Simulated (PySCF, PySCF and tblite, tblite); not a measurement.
# C6H13NO: conformers and averaged spectra, part 2 of 2

PySCF and tblite. Atoms count from 0. Earlier steps stand in the parts before.

## Step 7: Shieldings, conformer 1: LC-wPBE/pcSseg-1 in acetone

Job settings and geometry (Å):

```
{"job": {"xc": "LC-wPBE", "basis": "pcSseg-1", "solvent": "acetone", "grid": 3, "kind": "nmr", "pop": false}, "charge": 0, "multiplicity": 1}
C      2.983670     0.051565     0.213398
C      1.543190     0.110176     0.691774
O      1.241719     0.268841     1.855482
N      0.649192    -0.032799    -0.311456
C     -0.807145    -0.026250    -0.160176
C     -1.249328     1.315460     0.429999
C     -1.411706    -0.217787    -1.550621
C     -1.225356    -1.174126     0.762803
H      3.645792     0.177524     1.064693
H      3.173092     0.843221    -0.508338
H      3.183943    -0.908885    -0.256763
H      1.003073    -0.161779    -1.245440
H     -0.782977     1.456435     1.400559
H     -0.952429     2.133441    -0.223169
H     -2.328896     1.335828     0.550270
H     -2.496263    -0.221339    -1.486003
H     -1.111631     0.590656    -2.214820
H     -1.091852    -1.164840    -1.981393
H     -0.906480    -2.128700     0.349208
H     -0.763432    -1.043724     1.736999
H     -2.305096    -1.185974     0.882523
```

What it wrote:

```text
coarse grid: 16728 points
cycle   1  E = -365.9989870832  dE =  1.444e+00  |g| = 8.827e-01  |ddm| = 3.777e+00
cycle   2  E = -365.9471346131  dE =  5.185e-02  |g| = 1.112e+00  |ddm| = 1.365e+00
cycle   3  E = -366.1534418554  dE = -2.063e-01  |g| = 7.648e-02  |ddm| = 7.855e-01
cycle   4  E = -366.1545701690  dE = -1.128e-03  |g| = 4.193e-02  |ddm| = 8.168e-02
cycle   5  E = -366.1549314832  dE = -3.613e-04  |g| = 7.728e-03  |ddm| = 3.418e-02
cycle   6  E = -366.1549486840  dE = -1.720e-05  |g| = 3.245e-03  |ddm| = 1.084e-02
cycle   7  E = -366.1549521153  dE = -3.431e-06  |g| = 8.583e-04  |ddm| = 4.747e-03
final grid: 240200 points
cycle   8  E = -366.2243498258  dE = -7.413e-05  |g| = 6.716e-03  |ddm| = 3.109e-02
cycle   9  E = -366.2243532134  dE = -3.388e-06  |g| = 6.688e-03  |ddm| = 9.451e-03
cycle  10  E = -366.2243604017  dE = -7.188e-06  |g| = 1.034e-03  |ddm| = 4.413e-03
cycle  11  E = -366.2243610277  dE = -6.260e-07  |g| = 3.621e-04  |ddm| = 8.272e-04
cycle  12  E = -366.2243610671  dE = -3.939e-08  |g| = 9.117e-05  |ddm| = 5.667e-04
cycle  13  E = -366.2243610704  dE = -3.277e-09  |g| = 4.053e-05  |ddm| = 1.511e-04
cycle  14  E = -366.2243610714  dE = -9.957e-10  |g| = 1.121e-05  |ddm| = 1.158e-04
converged SCF energy = -366.2243610714

GIAO shielding tensors (ppm)
atom      isotropic    diamagn.    paramagn.     s11        s22        s33       span
  0 C      163.653     249.024     -85.371    133.803    157.307    199.848     66.045
  1 C       10.536     247.734    -237.198    -71.004      4.200     98.411    169.416
  2 O      -52.715     407.000    -459.715   -361.378   -134.810    338.044    699.422
  3 N      118.873     334.719    -215.847      8.020    141.839    206.759    198.740
  4 C      141.676     240.383     -98.707    125.184    134.680    165.165     39.981
  5 C      164.348     249.291     -84.943    141.269    159.653    192.121     50.852
  6 C      160.423     248.322     -87.899    141.940    147.703    191.626     49.686
  7 C      164.318     249.300     -84.983    141.103    159.718    192.132     51.029
  8 H       30.193      27.451       2.743     26.009     28.332     36.239     10.230
  9 H       29.478      28.885       0.593     25.450     28.939     34.044      8.593
 10 H       29.474      28.884       0.590     25.457     28.925     34.040      8.583
 11 H       26.492      38.625     -12.133     20.348     26.962     32.166     11.818
 12 H       29.120      32.682      -3.562     23.694     29.718     33.947     10.253
 13 H       30.868      32.153      -1.285     27.362     28.290     36.954      9.592
 14 H       30.904      31.852      -0.947     26.946     28.345     37.422     10.476
 15 H       30.563      30.962      -0.399     26.558     28.178     36.953     10.395
 16 H       30.541      31.648      -1.107     26.823     28.068     36.731      9.908
 17 H       30.544      31.657      -1.113     26.825     28.075     36.732      9.907
 18 H       30.867      32.164      -1.297     27.366     28.290     36.946      9.581
 19 H       29.144      32.684      -3.540     23.761     29.715     33.956     10.194
 20 H       30.906      31.860      -0.954     26.944     28.344     37.429     10.485
```

It took 45 s on 1 thread of Arm Neoverse V1, shared host; peak memory 1.1 GiB.

Key values: HOMO -10.01 eV, LUMO 3.27 eV; dipole 5.07 D.

## Step 8: Averages: properties at LC-wPBE/pcSseg-1 in acetone

Job settings and geometry (Å):

```
{"job": {"study": "conf", "smiles": "CC(=O)NC(C)(C)C", "search": {"seed": 1417, "n_embed": 90, "ff_keep": 18, "window": 2.0, "nmax": 5, "temps": [200, 273.15, 298.15, 400, 500], "t_ref": 298.15, "order": 0.001, "w0": 0}, "level": {"nmr": {"xc": "LC-wPBE", "basis": "pcSseg-1", "solvent": "acetone", "grid": 3}, "change": "LC-wPBE/pcSseg-1; solvent acetone; grid level 3", "top": 4}, "kind": "conf"}, "charge": 0, "multiplicity": 1}
C      2.983670     0.051565     0.213398
C      1.543190     0.110176     0.691774
O      1.241719     0.268841     1.855482
N      0.649192    -0.032799    -0.311456
C     -0.807145    -0.026250    -0.160176
C     -1.249328     1.315460     0.429999
C     -1.411706    -0.217787    -1.550621
C     -1.225356    -1.174126     0.762803
H      3.645792     0.177524     1.064693
H      3.173092     0.843221    -0.508338
H      3.183943    -0.908885    -0.256763
H      1.003073    -0.161779    -1.245440
H     -0.782977     1.456435     1.400559
H     -0.952429     2.133441    -0.223169
H     -2.328896     1.335828     0.550270
H     -2.496263    -0.221339    -1.486003
H     -1.111631     0.590656    -2.214820
H     -1.091852    -1.164840    -1.981393
H     -0.906480    -2.128700     0.349208
H     -0.763432    -1.043724     1.736999
H     -2.305096    -1.185974     0.882523
```

What it wrote:

```text
conformer  sym    E(xTB)   E(DFT)   G(298.15 K)  weight  dipole/D
    1     Cs      0.000    0.000    0.000   1.0000    5.071

mean shielding (ppm) by class
class atoms           200 K   273.15 K   298.15 K      400 K      500 K
  0 C  0            163.653    163.653    163.653    163.653    163.653
  1 C  1             10.536     10.536     10.536     10.536     10.536
  2 O  2            -52.715    -52.715    -52.715    -52.715    -52.715
  3 N  3            118.873    118.873    118.873    118.873    118.873
  4 C  4            141.677    141.677    141.677    141.677    141.677
  5 C  5,6,7        163.029    163.029    163.029    163.029    163.029
  6 H  8,9,10        29.715     29.715     29.715     29.715     29.715
  7 H  11            26.492     26.492     26.492     26.492     26.492
  8 H  12,13,14      30.384     30.384     30.384     30.384     30.384
```

Run time: 45 s. Hardware: 1 thread of Arm Neoverse V1, shared host. This counts the runs that the step sums up.

Against the first level, at 298 K (shieldings, ppm; largest changes first):

| atoms | wB97X-D/pcSseg-1 in chloroform | LC-wPBE/pcSseg-1 in acetone | change |
| --- | --- | --- | --- |
| O2 | -66.7 | -52.7 | +14.0 |
| C4 | 135.3 | 141.7 | +6.4 |
| N3 | 112.9 | 118.9 | +5.9 |
| C5, C6, C7 | 158.1 | 163.0 | +5.0 |
| C0 | 160.0 | 163.7 | +3.6 |
| C1 | 12.2 | 10.5 | -1.7 |
| H11 | 26.73 | 26.49 | -0.23 |
| H8, H9, H10 | 29.82 | 29.71 | -0.11 |
| H12, H13, H14 and 6 more | 30.42 | 30.38 | -0.04 |

Weights: from B3LYP/def2-SVP in chloroform energies 1: 100 %; from LC-wPBE/pcSseg-1 in acetone energies 1: 100 % (with a dispersion term where the level has one and the same thermal terms, so they don't follow from the SCF energies alone). Times: 1.9 min and 45 s.

## Step 9: Results

This closing draws on all 2 parts.

```
                                            quantity                                                 value
                                          conformers  1; the first in weight is no. 1 (Cs), 100 % at 298 K
                             root-mean-square dipole                                                4.43 D
averaged 13C shifts (wB97X-D/pcSseg-1 in chloroform)                           175.5, 52.4, 29.7, 27.7 ppm
 averaged 1H shifts (wB97X-D/pcSseg-1 in chloroform)                                  5.09, 1.99, 1.39 ppm
```

The search found one conformer in the window, so the averages are its own values. Where an open-chain amide-type bond turns slowly on the NMR time scale, such averages don't hold. Protons on O, N, S or Se exchange and bind to solvent, so their values hold for the lone molecule only. Going from wB97X-D/pcSseg-1 in chloroform to LC-wPBE/pcSseg-1 in acetone moves O2 most, by 14.0 ppm of raw shielding.
